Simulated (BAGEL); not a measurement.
**C2H5OSi (SMILES CC(=O)[SiH2]) at ROHF/6-31G(d) (density fitting with qzvpp-jkfit, spherical functions)**

Aim: the vertical doublet–quartet gap of C2H5OSi at ROHF/6-31G* (density fitting with qzvpp-jkfit, spherical functions), from 2 runs. 

The calculation is run with BAGEL 1.2.2.

1 further run of the same task is left out (set aside as unsound or not needed). Runs told in other sessions of the task aren't counted.

### 1 The system as given

C2H5OSi has 9 atoms, charge 0, and is taken as a doublet. As SMILES, `CC(=O)[SiH2]`. The coordinates come from a GFN2-xTB relaxation.

Bond lengths: C1–C2 1.514 Å, C2–O3 1.231 Å, C2–Si4 1.855 Å, C1–H5 1.088 Å, C1–H6 1.088 Å, C1–H7 1.090 Å, Si4–H8 1.446 Å, Si4–H9 1.452 Å. Some angles: C1–C2–O3 121.9°, C1–C2–Si4 118.9°, O3–C2–Si4 119.1°, C2–C1–H5 109.8°, C2–C1–H6 111.1°, C2–C1–H7 109.1°, C2–Si4–H8 119.3°, C2–Si4–H9 120.9°, H5–C1–H6 110.1°, H5–C1–H7 108.4°.

### 2 A single-point energy at ROHF/6-31G(d) (density fitting with qzvpp-jkfit, spherical functions)

Input file input.json:

```json
{ "bagel": [

{
  "title": "molecule",
  "basis": "6-31gs.json",
  "df_basis": "qzvpp-jkfit",
  "angstrom": "true",
  "geometry": [
    { "atom": "C", "xyz": [       0.264190,       1.116850,      -0.605690 ] },
    { "atom": "C", "xyz": [       0.468470,      -0.353170,      -0.307400 ] },
    { "atom": "O", "xyz": [       1.314870,      -1.025350,      -0.895990 ] },
    { "atom": "Si", "xyz": [      -0.607490,      -1.169030,       0.964310 ] },
    { "atom": "H", "xyz": [       1.141240,       1.515700,      -1.110480 ] },
    { "atom": "H", "xyz": [       0.071200,       1.677800,       0.305860 ] },
    { "atom": "H", "xyz": [      -0.594800,       1.229830,      -1.266360 ] },
    { "atom": "H", "xyz": [      -0.450200,      -2.583040,       1.222310 ] },
    { "atom": "H", "xyz": [      -1.607480,      -0.409600,       1.693440 ] }
  ]
},

{ "title": "rohf", "nopen": 1 },

{ "title": "print", "file": "orbitals.molden", "orbitals": "true" }

]}
```

The basis set 6-31G* is read from a file made from the Basis Set Exchange's data (not shown).

The run is started by

```sh
$ BAGEL_NUM_THREADS=1 BAGEL input.json > input.out
```

Output:

```text
* using 1 threads per process

  ===============================================================
  ===============================================================

  *** Geometry ***

  { "atom" : "C", "xyz" : [      0.499247,      2.110541,     -1.144588 ] },
  { "atom" : "C", "xyz" : [      0.885280,     -0.667395,     -0.580902 ] },
  { "atom" : "O", "xyz" : [      2.484744,     -1.937631,     -1.693176 ] },
  { "atom" : "Si", "xyz" : [     -1.147990,     -2.209147,      1.822282 ] },
  { "atom" : "H", "xyz" : [      2.156631,      2.864258,     -2.098503 ] },
  { "atom" : "H", "xyz" : [      0.134549,      3.170582,      0.577992 ] },
  { "atom" : "H", "xyz" : [     -1.124009,      2.324042,     -2.393074 ] },
  { "atom" : "H", "xyz" : [     -0.850755,     -4.881238,      2.309831 ] },
  { "atom" : "H", "xyz" : [     -3.037697,     -0.774032,      3.200138 ] },

  Number of auxiliary basis functions:      445

  Since a DF basis is specified, we compute 2- and 3-index integrals:
    o Being stored without compression. Storage requirement is 0.017 GB

  Number of basis functions:       70
  Number of electrons      :       39

    * METHOD: MOLECULE                             0.19

  *** Open-shell HF ***

  === Nuclear Repulsion ===
   147.8856221928

      * DIIS with orbital gradients will be used.

  === ROHF iteration (6-31gs.json) ===
      0       -442.05480689          0.04613297           0.08
      1       -442.15153723          0.04435946           0.08
      2       -442.22494076          0.03540098           0.08
      3       -442.34545453          0.00281289           0.08
      4       -442.34840121          0.00157709           0.08
      5       -442.34950853          0.00073582           0.08
      6       -442.35001584          0.00029054           0.08
      7       -442.35010477          0.00006662           0.08
      8       -442.35011649          0.00001862           0.08
      9       -442.35011805          0.00000542           0.08
     10       -442.35011827          0.00000283           0.08
     11       -442.35011819          0.00000137           0.08
     12       -442.35011821          0.00000088           0.08
     13       -442.35011820          0.00000048           0.08
     14       -442.35011820          0.00000021           0.08
     15       -442.35011820          0.00000009           0.08
     16       -442.35011821          0.00000004           0.08
     17       -442.35011821          0.00000002           0.08
     18       -442.35011821          0.00000001           0.08
     19       -442.35011821          0.00000001           0.08
    * SCF iteration converged.

    * S^2 (ROHF) is 0.7500

    * Permanent dipole moment:
           (    0.843182,    -0.698860,    -0.532522) a.u.

    * METHOD: ROHF                                 1.78

    * METHOD: PRINT                                0.01

  ===============================================================
```

Run time: 2.1 s. Hardware: 1 thread of Arm Neoverse V1, shared host; peak memory 0.094 GiB.

### 3 The quartet, same level

Input file input.json:

```json
{ "bagel" : [

{
  "title" : "molecule",
  "basis" : "6-31gs.json",
  "df_basis" : "qzvpp-jkfit",
  "angstrom" : true,
  "geometry" : [
    { "atom" : "C", "xyz" : [       0.264190,       1.116850,      -0.605690 ] },
    { "atom" : "C", "xyz" : [       0.468470,      -0.353170,      -0.307400 ] },
    { "atom" : "O", "xyz" : [       1.314870,      -1.025350,      -0.895990 ] },
    { "atom" : "Si", "xyz" : [      -0.607490,      -1.169030,       0.964310 ] },
    { "atom" : "H", "xyz" : [       1.141240,       1.515700,      -1.110480 ] },
    { "atom" : "H", "xyz" : [       0.071200,       1.677800,       0.305860 ] },
    { "atom" : "H", "xyz" : [      -0.594800,       1.229830,      -1.266360 ] },
    { "atom" : "H", "xyz" : [      -0.450200,      -2.583040,       1.222310 ] },
    { "atom" : "H", "xyz" : [      -1.607480,      -0.409600,       1.693440 ] }
  ]
},

{ "title" : "rohf", "charge" : 0, "nopen" : 3 },

{ "title" : "print", "file" : "orbitals.molden", "orbitals" : true }

]}
```

The basis set 6-31G* is read from a file made from the Basis Set Exchange's data (not shown).

The run is started by

```sh
$ BAGEL_NUM_THREADS=1 BAGEL input.json > input.out
```

Output:

```text
* using 1 threads per process

  ===============================================================
  ===============================================================

  *** Geometry ***

  { "atom" : "C", "xyz" : [      0.499247,      2.110541,     -1.144588 ] },
  { "atom" : "C", "xyz" : [      0.885280,     -0.667395,     -0.580902 ] },
  { "atom" : "O", "xyz" : [      2.484744,     -1.937631,     -1.693176 ] },
  { "atom" : "Si", "xyz" : [     -1.147990,     -2.209147,      1.822282 ] },
  { "atom" : "H", "xyz" : [      2.156631,      2.864258,     -2.098503 ] },
  { "atom" : "H", "xyz" : [      0.134549,      3.170582,      0.577992 ] },
  { "atom" : "H", "xyz" : [     -1.124009,      2.324042,     -2.393074 ] },
  { "atom" : "H", "xyz" : [     -0.850755,     -4.881238,      2.309831 ] },
  { "atom" : "H", "xyz" : [     -3.037697,     -0.774032,      3.200138 ] },

  Number of auxiliary basis functions:      445

  Since a DF basis is specified, we compute 2- and 3-index integrals:
    o Being stored without compression. Storage requirement is 0.017 GB

  Number of basis functions:       70
  Number of electrons      :       39

    * METHOD: MOLECULE                             0.19

  *** Open-shell HF ***

  === Nuclear Repulsion ===
   147.8856221928

      * DIIS with orbital gradients will be used.

  === ROHF iteration (6-31gs.json) ===
      0       -441.96796736          0.04072953           0.08
      1       -442.07858347          0.03685723           0.08
      2       -442.12481971          0.02969321           0.08
      3       -442.21811560          0.00449404           0.08
      4       -442.22654403          0.00312922           0.08
      5       -442.23354907          0.00198199           0.08
      6       -442.23655767          0.00082304           0.08
      7       -442.23854619          0.00024669           0.08
      8       -442.23824437          0.00015665           0.08
      9       -442.23837471          0.00007404           0.08
     10       -442.23835454          0.00004101           0.08
     11       -442.23836846          0.00001773           0.08
     12       -442.23837645          0.00000856           0.08
     13       -442.23837482          0.00000448           0.08
     14       -442.23837222          0.00000373           0.08
     15       -442.23837231          0.00000318           0.08
     16       -442.23837238          0.00000240           0.08
     17       -442.23837280          0.00000157           0.08
     18       -442.23837282          0.00000081           0.08
     19       -442.23837270          0.00000044           0.08
     20       -442.23837266          0.00000022           0.08
     21       -442.23837263          0.00000010           0.08
     22       -442.23837264          0.00000005           0.08
     23       -442.23837264          0.00000003           0.08
     24       -442.23837265          0.00000002           0.08
     25       -442.23837265          0.00000002           0.08
     26       -442.23837265          0.00000001           0.08
     27       -442.23837265          0.00000001           0.08
     28       -442.23837265          0.00000001           0.08
    * SCF iteration converged.

    * S^2 (ROHF) is 3.7500

    * Permanent dipole moment:
           (    0.268579,    -0.534375,    -0.072369) a.u.

    * METHOD: ROHF                                 2.46

    * METHOD: PRINT                                0.01

  ===============================================================
```

Run time: 2.8 s. Hardware: 1 thread of Arm Neoverse V1, shared host; peak memory 0.094 GiB.

### 4 Summary of results

At ROHF/6-31G* (density fitting with qzvpp-jkfit, spherical functions):

```
                                        quantity          value
                           doublet: total energy  -442.35012 Eh
                          doublet: dipole moment         3.10 D
                                   doublet: ⟨S²⟩          0.750
                           quartet: total energy  -442.23837 Eh
                          quartet: dipole moment         1.53 D
                                   quartet: ⟨S²⟩          3.750
vertical energy of the quartet above the doublet       3.041 eV
```

In words: At this shape the quartet lies 3.04 eV (70 kcal/mol) above the doublet.
